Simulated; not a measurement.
**TaCuO2 (NaFeO2 type): one cell under locks on the spin (series 3)**

What does it cost to force the spins of TaCuO2 (NaFeO2 type) into other sizes and orders? Cell and atoms stay fixed. The cell was built by placing the elements on the sites of a structure type; the runs don't test whether it is the stable form.

Program: an electronic-structure code. Level of theory: DFT LDA+U (U_eff = 1 eV on Ta d, around-mean-field double counting), plane waves, PAW, no spin–orbit coupling unless a run says so. These are calculated values, not measurements.

2 further runs of the same task are left out: 2 that didn't finish. Runs told in other sessions of the task aren't counted.

**1. The starting structure**

It takes space group R-3m (No. 166, trigonal). Conventional cell: a = 3.035 Å, b = 3.035 Å, c = 16.528 Å, α = 90.00°, β = 90.00°, γ = 120.00°. Cu (site symmetry -3m) has 6 O at 2.41 Å in its first shell of neighbours. Around Ta (site symmetry -3m) lie 6 O at 2.07 Å. O (site symmetry 3m) is surrounded by 3 Ta at 2.07 Å and 3 Cu at 2.41 Å.

As a file:

```
Cu Ta O
1.0
     1.51755    0.87616    5.50930
    -1.51755    0.87616    5.50930
     0.00000   -3.50464   11.01860
Cu Ta O
2 2 4
Direct
  0.50000 0.50000 0.25000
  0.50000 0.50000 0.75000
  0.00000 0.00000 0.00000
  0.00000 0.00000 0.50000
  0.26670 0.26670 0.13335
  0.73330 0.73330 0.36665
  0.26670 0.26670 0.63335
  0.73330 0.73330 0.86665
```

The runs: antiferromagnetic start, free; site moments held (series factor 1.05; the input gives the size); total moment locked, 3.60 μB per cell; total moment locked at zero, no site moments, 0.00 μB per cell.

An earlier series on this cell reached its lowest free state from «antiferromagnetic site moments held at first, then free», perhaps among other starts (it ended with site moments under 0.05 μB).

**2. Antiferromagnetic start, free**

The input, input.yaml:

```yaml
crystal:
  lattice:
    - [1.51755383, 0.87616011, 5.50929949]
    - [-1.51755383, 0.87616011, 5.50929949]
    - [0.0, -3.50464044, 11.01859898]
  atoms:
    - { symbol: Cu, position: [0.5, 0.5, 0.25] }
    - { symbol: Ta, position: [0.0, 0.0, 0.0], spin: 2.0 }
    - { symbol: O, position: [0.2667, 0.2667, 0.13335] }
    - { symbol: O, position: [0.7333, 0.7333, 0.36665] }
    - { symbol: Cu, position: [0.5, 0.5, 0.75] }
    - { symbol: Ta, position: [0.0, 0.0, 0.5], spin: -2.0 }
    - { symbol: O, position: [0.2667, 0.2667, 0.63335] }
    - { symbol: O, position: [0.7333, 0.7333, 0.86665] }
basis:
  ecutwfc: 420
  ecutrho_ratio: 4
kpoints:
  mp_grid: { grid: [7, 7, 4] }
hamiltonian:
  xc: lda
  hubbard:
    sites:
      - { site: 1, l: d, u_eff: 1.0, starting_ns: [{ spin: up, occupation_matrix: s1up }, { spin: down, occupation_matrix: s1down }] }
      - { site: 5, l: d, u_eff: 1.0, starting_ns: [{ spin: up, occupation_matrix: s5up }, { spin: down, occupation_matrix: s5down }] }
    double_counting: amf
    occupation_matrices:
      s1up:
        matrix:
          - [0.02031, 0.0, -0.01105, -0.01303, 0.0]
          - [0.0, 0.39276, 0.0, 0.0, 0.46387]
          - [-0.01105, 0.0, 0.41724, 0.46846, 0.0]
          - [-0.01303, 0.0, 0.46846, 0.57245, 0.0]
          - [0.0, 0.46387, 0.0, 0.0, 0.59724]
      s1down:
        matrix:
          - [0.02, 0.0, 0.0, 0.0, 0.0]
          - [0.0, 0.02, 0.0, 0.0, 0.0]
          - [0.0, 0.0, 0.02, 0.0, 0.0]
          - [0.0, 0.0, 0.0, 0.02, 0.0]
          - [0.0, 0.0, 0.0, 0.0, 0.02]
      s5up:
        matrix:
          - [0.02, 0.0, 0.0, 0.0, 0.0]
          - [0.0, 0.02, 0.0, 0.0, 0.0]
          - [0.0, 0.0, 0.02, 0.0, 0.0]
          - [0.0, 0.0, 0.0, 0.02, 0.0]
          - [0.0, 0.0, 0.0, 0.0, 0.02]
      s5down:
        matrix:
          - [0.02031, 0.0, -0.01105, -0.01303, 0.0]
          - [0.0, 0.39276, 0.0, 0.0, 0.46387]
          - [-0.01105, 0.0, 0.41724, 0.46846, 0.0]
          - [-0.01303, 0.0, 0.46846, 0.57245, 0.0]
          - [0.0, 0.46387, 0.0, 0.0, 0.59724]
    ns_hold: { iters: 8 }
scf:
  occupations: { method: gaussian, width: 0.05 }
  lower_state_search: "off"
  max_iter: 150
output:
  forces: true
  stress: true
  eigenvalues: true
  populations: true
  hubbard: { sites: [{ site: 1, l: d }, { site: 5, l: d }] }
  write_density: true
  write_potential: true
  elf: true
  volumetric_format: npy
magnetization:
  spin_polarized: true
```

The typed matrices are held for 8 cycles.

Launch:

```
dft run input.yaml --threads 4 --pin off --max-ram 6144MiB --backend cpu --events-out ev --progress --plain --runs-dir out
```

The program printed:

```text
Warning: RAYON_NUM_THREADS=4 ignored (pool sized by the plan → 4); use --threads N
basis.fft_grid_basis auto: the FFT boxes are laid along the combinations [[1, -1, 0], [0, 1, 0], [-1, -1, 1]] of the cell's own vectors, 3.035, 5.781 and 5.257 Å long. The dense box has 24×40×36 points. Along the cell's own vectors, as sized, it would have 40×40×80, 3.70 times as many. Of the 4 symmetry operations that the crystal satisfies within crystal.symmetry.tolerance (time reversal apart; of a slab, those that keep its plane) the dense box along the cell's own vectors carries 4, and the one as laid loses 2 of those. basis.fft_grid_basis: typed keeps the cell's own vectors: state it where this run's energies or levels are differenced outside the engine with another run's, or held beside a run that keeps those vectors. Those combinations have planes normal to reciprocal vector 3, as the cell's own vectors have. Each planar average written beside output.write_density, output.write_potential has a row for each plane of the box: 36. The volumetric files lie along those combinations, not along the cell's own vectors: a cube or XSF file states them, and fields.json those of NumPy files.
Cu: projections on atomic orbitals take those of the free atom [Ne] 3s2 3p6 3d10 4s1, of charge +0.00 (hamiltonian.pseudopotentials.projection_atoms); the dataset's partial waves leave at most 2.0e-6 of an orbital's norm unspanned inside its sphere
Ta: projections on atomic orbitals take those of the free atom [Kr 4d10 4f14] 5s2 5p6 5d3 6s2, of charge +0.00 (hamiltonian.pseudopotentials.projection_atoms); the dataset's partial waves leave at most 6.0e-5 of an orbital's norm unspanned inside its sphere
O: projections on atomic orbitals take those of the free atom [He] 2s2 2p4, of charge +0.00 (hamiltonian.pseudopotentials.projection_atoms); the dataset's partial waves leave at most 1.9e-8 of an orbital's norm unspanned inside its sphere
Engine: dft, aarch64-unknown-linux-gnu
Pseudopotentials: kind: paw
Pseudopotential: Cu, paw, valence charge 19, recommended cutoff 420 eV (normal), Cu.paw
Pseudopotential: Ta, paw, valence charge 13, recommended cutoff 420 eV (normal), Ta.paw
Pseudopotential: O, paw, valence charge 6, recommended cutoff 420 eV (normal), O.paw
Functional definition: SPW92
  exchange = slater_x
  correlation = pw_c
Crystal: 8 atoms, lattice volume = 87.903 Å³
Basis set: ecut = 420 eV, 1701 PW (Γ), FFT grids on a1−a2, a2, −a1−a2+a3
Bands: 56, of which v1, the nominal top of the filled ones, is band 44 counted from 1 (43 counted from 0)
Symmetry: 4 space group operations
Space group: C2/m (ITA 12), of the structure as read, at distance tolerance 4.4e-5 Å
Magnetic group: BNS 12.63 (UNI 70), of the structure as read, at distance tolerance 4.4e-5 Å
k-points: 60 of 196
Non-local potential: Cu, projectors of the file, l = 0: 3, l = 1: 2, l = 2: 3, l = 3: 1
Non-local potential: Ta, projectors of the file, l = 0: 3, l = 1: 2, l = 2: 2, l = 3: 1
Non-local potential: O, projectors of the file, l = 0: 2, l = 1: 2, l = 2: 1
PAW form: soft (Blöchl's): semilocal exchange-correlation on the pseudo side does not see the compensation charge
PAW frozen core: Cu, regenerated for the run's functional, and the local potential with it (the file was generated under x = pbe(κ = 0.804, μ = 0.2195149727645171), c = pbe(β = 0.06672455060314922))
PAW frozen core: Ta, regenerated for the run's functional, and the local potential with it (the file was generated under x = pbe(κ = 0.804, μ = 0.2195149727645171), c = pbe(β = 0.06672455060314922))
PAW frozen core: O, regenerated for the run's functional, and the local potential with it (the file was generated under x = pbe(κ = 0.804, μ = 0.2195149727645171), c = pbe(β = 0.06672455060314922))
PAW one-centre angular grid: Cu, 590 points (default); XC on 64 Gauss nodes
PAW one-centre angular grid: Ta, 590 points (default); XC on 64 Gauss nodes
PAW one-centre angular grid: O, 110 points (default); XC on 64 Gauss nodes
Initial density: superposition of atomic densities (chi_scale 0.1, normalization cell, long waves kept (reshape's long-wave potential 0.05 eV rms))
Starting moments: Σ|m| = 4 μB on 2 of 8 sites
Starting magnetic order: antiferromagnet; a translation exchanges its spin sublattices: spin-degenerate at every k-point
Initial wavefunctions: pseudopotential atomic-orbital guess
Functional: x = slater, c = lda
SCF iter   1: F=—  HF=-34696.107774 eV  |F-HF|=—  |Δ(HF+E_count)|=         —  Δρ=6.18e-2 (↑6.18e-2 ↓6.18e-2)  dr2=4.43e0  dr2_m=1.81e0  M=0.000 μB ∫|m|=1.344 μB  β_m=0.30  ethr=3.10e-3  ⟨swp⟩=6.0  Hψ=11697  notcnv=0  defer=17
preconditioner: auto → Kerker (q_TF=auto, 2.729 Å⁻¹)  [metal: Δε(μ)=0.011 eV  Ē_g=10.276 eV  σ=0.050 eV  W_gap=0.12  n_scr=32 (ndim 8)  ℏωp=29.6 eV  f_vac=0.000  D(μ)=1.66/eV (n_scr^D=8)]
spin=Collinear: Kerker preconditioning applied to the charge; magnetization (m = ρ↑ − ρ↓) channel mixes plain (no charge-response kernel on spin).
SCF iter   2: F=—  HF=-34695.709661 eV  |F-HF|=—  |Δ(HF+E_count)|=   3.98e-1  Δρ=3.95e-2 (↑3.95e-2 ↓3.95e-2)  dr2=1.11e0  dr2_m=9.79e-1  M=0.000 μB ∫|m|=1.159 μB  β_m=0.30  ethr=3.10e-3  ⟨swp⟩=2.0  Hψ=4953  notcnv=0  defer=323
preconditioner: auto → Resta (q_TF=auto, 2.729 Å⁻¹)  ε∞=9.4  [insulator: Δε(μ)=0.058 eV  Ē_g=10.234 eV  σ=0.050 eV  W_gap=0.56  n_scr=32 (ndim 8)  ℏωp=29.6 eV  f_vac=0.000  D(μ)=1.98/eV (n_scr^D=8)  ε∞_Penn≈9.4]
spin=Collinear: Resta preconditioning applied to the charge; magnetization (m = ρ↑ − ρ↓) channel mixes plain (no charge-response kernel on spin).
[... 6 lines left out ...]
spin-set hold released at iteration 7 (site moments contracting): the magnetisation degrees of freedom join the quasi-Newton model from the next iteration; the mixer history was flushed
[... 14 lines left out ...]
iter 20 did not close the SCF: its close was put off for a magnetic moment that had not settled (scf_convergence_deferred on its scf_iter line)
SCF iter  20: F=-34696.662029 eV  HF=-34696.662029 eV  |F-HF|=1.89e-10  |Δ(HF+E_count)|=   1.45e-8  Δρ=7.75e-7 (↑7.75e-7 ↓7.75e-7)  dr2=8.79e-10  dr2_m=9.52e-11  M=0.000 μB ∫|m|=0.000 μB  β_m=0.91  ethr=5.40e-11  ⟨swp⟩=5.2  Hψ=18125  notcnv=0
SCF iter  21: F=-34696.662029 eV  HF=-34696.662029 eV  |F-HF|=1.02e-10  |Δ(HF+E_count)|=  5.24e-10  Δρ=2.19e-7 (↑2.19e-7 ↓2.19e-7)  dr2=1.51e-10  dr2_m=8.66e-12  M=0.000 μB ∫|m|=0.000 μB  ethr=1.00e-12  ⟨swp⟩=5.0  Hψ=14803  notcnv=0
WARN: the starting moments were not kept: the SCF closed with an absolute magnetisation of 4.5e-6 μB, where they sum to 4 μB in size (2 sites). That is at most 0.1 of that sum. Measured as dr2_m measures the in/out step, that magnetisation stands 2.3e-12 eV from none, at or under the dr2_threshold of 1.0e-7 eV: it is no larger than a step whose dr2_m would equal this threshold. The system may hold no moment; this SCF shows only that its start led to no more than that. To try another start: raise the starting moments (crystal.atoms[].spin, magnetization.per_species, magnetization.initial_magnetization, or on a non-collinear deck that types none of these the spinor_matrix: blocks that start its atoms; where the total moment is fixed, keep their sum and leave initial_magnetization as it is; typed ones take the place of any that the run laid by itself, positive ones on a crystal's lanthanoids without a Hubbard term where scf.initial_density.shell_occupations: [] is typed) or, if the notice of its spin-set hold's release reads "site moments contracting" or "site moments show no strong build", lengthen the hold (scf.mixing.spin_hold: { on: { confirm: 4 } }). Each may lead to a state that holds a moment. A second SCF, from the converged charge density, with the starting moments and any scf.initial_density.shell_occupations laid on it anew, would have followed, and was not run: the deck does not ask for one (magnetization.retry_lost_moments is false, the default). To let it run, set magnetization.retry_lost_moments: true and run the deck again, where that key's refused combinations let it; where memory then withholds it, that run's warning says so.
WARN: hamiltonian.hubbard: on 2 of 4 specified blocks the occupation matrix of this SCF's result fails the test of the specified filling. At site 1 ↑ (sites count from 0 in the list of atoms of the cell that this SCF solves) the least filled combination of the orbitals specified full has occupation 0.408, and the fullest combination of the orbitals specified empty has occupation 0.344; the filling counts as kept where the first is at least 0.75 and exceeds the second by more than 0.25. The same holds at site 5 ↓. The state of this SCF's result may not hold the specified filling, though these bounds can also misjudge a state that does. This warning does not say which state is lower in energy, or whether the specified filling is a self-consistent state at all; see hamiltonian.hubbard.sites[].starting_ns, Limitations, and scf.initial_density.shell_occupations in the input reference
SCF 1 converged in 21 iterations: F = -34696.662029 eV  dr2 = 1.51e-10
SCF converged after 21 iterations
Magnetization: 0.0000 μB (44.0000 up, 44.0000 down)
Absolute magnetization: 0.0000 μB (∫|ρ↑−ρ↓|, with the PAW one-centre terms)
Spin contamination: 0.0000 ħ² per cell (⟨S²⟩ above its minimum at these occupations)
Per-site moments (μB) at R_I (Å): [(1.5838111223317566e-17, 0.993787914787556), (6.067234182177236e-7, 0.8537362528744612), (-9.815671908160698e-8, 0.8537362528744619), (9.815671911541974e-8, 0.8537362528744612), (-1.583821686546201e-17, 0.9937879147875566), (-6.067234182177238e-7, 0.8537362528744613), (9.81567190816068e-8, 0.8537362528744621), (-9.815671911541966e-8, 0.8537362528744613)]
Free energy (F): -34696.662029 eV
Harris-Foulkes:  -34696.662029 eV  (|F-HF|=1.02e-10)
Internal energy: -34696.657987 eV  (E = F + TS)
E sigma→0 (E₀):  -34696.660008 eV
Entropy (-TS):   -0.004043 eV (-0.505 meV/atom)
Fermi energy:    16.066728 eV
--- Per-component energies (eV) ---
  E_band       = -955.195916
  E_kinetic    = 2044.491674
  E_local      = -11516.710564  (includes V_loc(G=0)·N_el)
  E_nonlocal   = 1068.306727
  E_hartree    = 4903.539238
  E_xc         = -898.573960
  E_vxc        = -1007.730199  (∫ρ·V_xc dr)
  E_hubbard    = -0.025796  (on-site DFT+U / exact-exchange correction)
  E_vhub       = -0.051592  (the Hubbard potential's part of the band-sum identity)
  E_paw        = -20107.547728  (= ΣΔE_a)
  E_vpaw       = -1350.590147  (= ΣTr[D̂ρ^β])
  E_aug_tail   = 0.010627  (compensation charges beyond the density's cutoff)
  E_ewald      = -10191.953017
  E_core_change = 1.804812  (= ΣΔE_core)
  E_smearing   = -0.004043  (= −TS)
  E_closure    = -0.000000  (closes the sum)
  Σ components = -34696.662029   (vs F -34696.662029, Δ=0.00e0)
DFT+U double counting: amf (around mean field; hamiltonian.hubbard.double_counting)
--- Specified on-site occupations, and those of the state reported ---
  electrons in the specified blocks: 4.2000 specified, 7.0431 found
  site 1 (l=d) ↑: largest change of an orbital's occupation 0.5624; electrons 2.0000 specified, 1.7608 found; spectral distance 0.9407
  site 5 (l=d) ↓: largest change of an orbital's occupation 0.5624; electrons 2.0000 specified, 1.7608 found; spectral distance 0.9407
  site 5 (l=d) ↑: largest change of an orbital's occupation 0.3937; electrons 0.1000 specified, 1.7608 found; spectral distance 0.7514
  site 1 (l=d) ↓: largest change of an orbital's occupation 0.3937; electrons 0.1000 specified, 1.7608 found; spectral distance 0.7514
--- Forces (eV/Å), atoms counted from 1 ---
  atom   1  Cu     0.00000000     0.00000000    -0.00000000
  atom   2  Ta     0.00000000     0.00000000     0.00000000
  atom   3  O      0.00000000    -0.05137011    -1.29058988
  atom   4  O      0.00000000     0.05137011     1.29058988
  atom   5  Cu     0.00000000    -0.00000000     0.00000000
  atom   6  Ta     0.00000000     0.00000000     0.00000000
  atom   7  O      0.00000000    -0.05137011    -1.29058988
  atom   8  O      0.00000000     0.05137011     1.29058988
  max |Σ_I F_I| component: 6.94e-18 eV/Å
--- Stress (GPa, compression-positive) ---
       -3.887158       0.000000       0.000000
        0.000000      -3.401577       0.383636
        0.000000       0.383636      19.333993
  P = ⅓ Tr σ = 4.0151 GPa (40.151 kbar)
--- Band table (eV; the first three rows and the last of 120) ---
[... 4 lines left out ...]
Occupation matrices written to <dir>
--- Löwdin populations: 8 sites ---
  site symbol       q [e]    m [muB]
     0     Cu     18.5402     0.0000
     1     Ta     11.9373     0.0000
     2      O      6.6753    -0.0000
     3      O      6.6753     0.0000
     4     Cu     18.5402     0.0000
     5     Ta     11.9373    -0.0000
     6      O      6.6753     0.0000
     7      O      6.6753    -0.0000
  spilling = 0.003908 (of n_electrons = 88.000000)
--- Occupation matrices: 2 shells (run DFT+U table (all-electron-ortho-atomic); ε = 4.96e-4) ---
  Ta1 d_5D: site group D3d (-3m); on the run's cell C2h (2/m)
  Ta1 d_5D up     Tr n = 1.7608  λ = 0.297 0.298 0.344 0.408 0.414  [xz 0.61 (Eg 1.00) Eg(1.00)/Bg(1.00) | yz 0.58 (Eg 0.99) Eg(1.00)/Ag(1.00) | z2 1.00 (T2g 1.00) A1g(1.00)/Ag(1.00) | xy 0.61 (T2g 1.00) Eg(1.00)/Bg(1.00) | x2-y2 0.58 (T2g 0.99) Eg(1.00)/Ag(1.00)]
  Ta1 d_5D dn     Tr n = 1.7608  λ = 0.297 0.298 0.344 0.408 0.414  [xz 0.61 (Eg 1.00) Eg(1.00)/Bg(1.00) | yz 0.58 (Eg 0.99) Eg(1.00)/Ag(1.00) | z2 1.00 (T2g 1.00) A1g(1.00)/Ag(1.00) | xy 0.61 (T2g 1.00) Eg(1.00)/Bg(1.00) | x2-y2 0.58 (T2g 0.99) Eg(1.00)/Ag(1.00)]
  specified occupation → Ta1 d_5D up: matrix, ‖Δ‖_F = 0.9407, Tr Δ = +0.2392, displaced = 0.9991, d_λ = 0.9407; orbital distance = 0.0020
  specified occupation → Ta1 d_5D dn: matrix, ‖Δ‖_F = 0.7514, Tr Δ = -1.6608, displaced = 0.8304, d_λ = 0.7514; orbital distance = 0.0000
  Ta5 d_5D: site group D3d (-3m); on the run's cell C2h (2/m)
  Ta5 d_5D up     Tr n = 1.7608  λ = 0.297 0.298 0.344 0.408 0.414  [xz 0.61 (Eg 1.00) Eg(1.00)/Bg(1.00) | yz 0.58 (Eg 0.99) Eg(1.00)/Ag(1.00) | z2 1.00 (T2g 1.00) A1g(1.00)/Ag(1.00) | xy 0.61 (T2g 1.00) Eg(1.00)/Bg(1.00) | x2-y2 0.58 (T2g 0.99) Eg(1.00)/Ag(1.00)]
  Ta5 d_5D dn     Tr n = 1.7608  λ = 0.297 0.298 0.344 0.408 0.414  [xz 0.61 (Eg 1.00) Eg(1.00)/Bg(1.00) | yz 0.58 (Eg 0.99) Eg(1.00)/Ag(1.00) | z2 1.00 (T2g 1.00) A1g(1.00)/Ag(1.00) | xy 0.61 (T2g 1.00) Eg(1.00)/Bg(1.00) | x2-y2 0.58 (T2g 0.99) Eg(1.00)/Ag(1.00)]
  specified occupation → Ta5 d_5D up: matrix, ‖Δ‖_F = 0.7514, Tr Δ = -1.6608, displaced = 0.8304, d_λ = 0.7514; orbital distance = 0.0000
  specified occupation → Ta5 d_5D dn: matrix, ‖Δ‖_F = 0.9407, Tr Δ = +0.2392, displaced = 0.9991, d_λ = 0.9407; orbital distance = 0.0020
  Tr n, λ and their labels are of the run-group-symmetrised matrices; stabiliser: 16 of 16 elements of G0×{1,Θ} (closed), max defect 2.1e-6 at τ = 1.1e-4
```

Run time: 26 s. Hardware: 4 threads of Arm Neoverse N1, shared host; peak memory 0.89 GiB.

Result: no gap, pressure 4.0 GPa, no moment over 0.05 μB in any sphere, largest force component 1.29 eV/Å, 4 symmetry operations imposed. The program reports that the typed filling wasn't kept.

The shells' filling, with natural orbitals sorted by occupation:

```csv
shell,channel,electrons,over 0.8,0.2 to 0.8,under 0.2
Ta 5d (atom 2),up,1.76,0,5,0
Ta 5d (atom 2),down,1.76,0,5,0
```

Density in a lattice plane of the grid's cell (edges 3.04 and 5.26 Å, at 0.000 of the third edge), which holds Ta.

Values in e/Å³, 12 rows by 6 columns:
```
4.32 2.76 0.46 0.29 0.46 2.76
1.26 0.65 0.31 0.32 0.31 0.65
0.33 0.29 0.29 0.33 0.28 0.28
0.32 0.31 0.58 1.14 0.58 0.31
0.29 0.46 2.74 4.30 2.74 0.46
0.26 0.63 3.95 3.29 3.95 0.63
0.29 0.46 2.74 4.30 2.74 0.46
0.32 0.31 0.58 1.14 0.58 0.31
0.33 0.28 0.28 0.33 0.29 0.29
1.26 0.65 0.31 0.32 0.31 0.65
4.32 2.76 0.46 0.29 0.46 2.76
3.06 4.00 0.65 0.26 0.65 4.00
```
Columns run along the first of these edges and rows up along the second, over one cell in 6 and 12 even steps from the bottom left corner. Atoms in the plane (fractional): Ta at (0.00, 0.00), Ta at (0.50, 0.50).

ELF in the same plane.

Ten even steps from '0' (0.00) to '9' (0.71):
```
36995222225996
99963233323699
87522234322257
22222334332222
22222222222222
43321222221233
43223577753223
33236999996323
22259963699522
22269830389622
22259963699522
33236999996323
43223577753223
43321222221233
22222222222222
22222334332222
87522234322257
99963233323699
36995222225996
02896222226982
```
Columns run along the first of these edges and rows up along the second, over one cell in 14 and 20 even steps from the bottom left corner. Atoms in the plane (fractional): Ta at (0.00, 0.00), Ta at (0.50, 0.50).

Both are smooth fields of the valence electrons: close to the nuclei they are not physical.

Maxima of ELF outside the ion cores: 0.84 beside O, off the lines to its neighbours, 0.6 Å from O; 0.83 in the shell around O, 0.6 Å from O.

ELF in the plane through atom 2 (Ta) and two of its nearest O neighbours, 7.2 Å on a side, that atom in the middle and its first bond to the right.

Ten even steps from '0' (0.00) to '9' (0.82):
```
2279998411111111111111111
1233332111111111111111111
4224665314788741112332111
7248668627988972123663111
9257217628955982112332111
7248878516999962011111111
3113432113455421011111111
0124566421245531257774111
1148989942786882499999311
1159836953840483596389511
1139999942886872499898411
1114777521355421246654210
1111111101245543112343113
1111111102699996158788427
1112332112895598267127529
1113663212798897268668427
1112332111478874135664224
1111111111111111112333321
1111111111111111148999722
```
Atoms in the plane (Å from the middle): O (-0.2, 2.1), O (-2.1, 0.0), O (2.1, 0.0), Ta (-2.2, 2.1), O (0.2, -2.1), Ta (2.2, -2.1), Ta (0.0, 0.0).

(Part 1 of 3 ends here.)
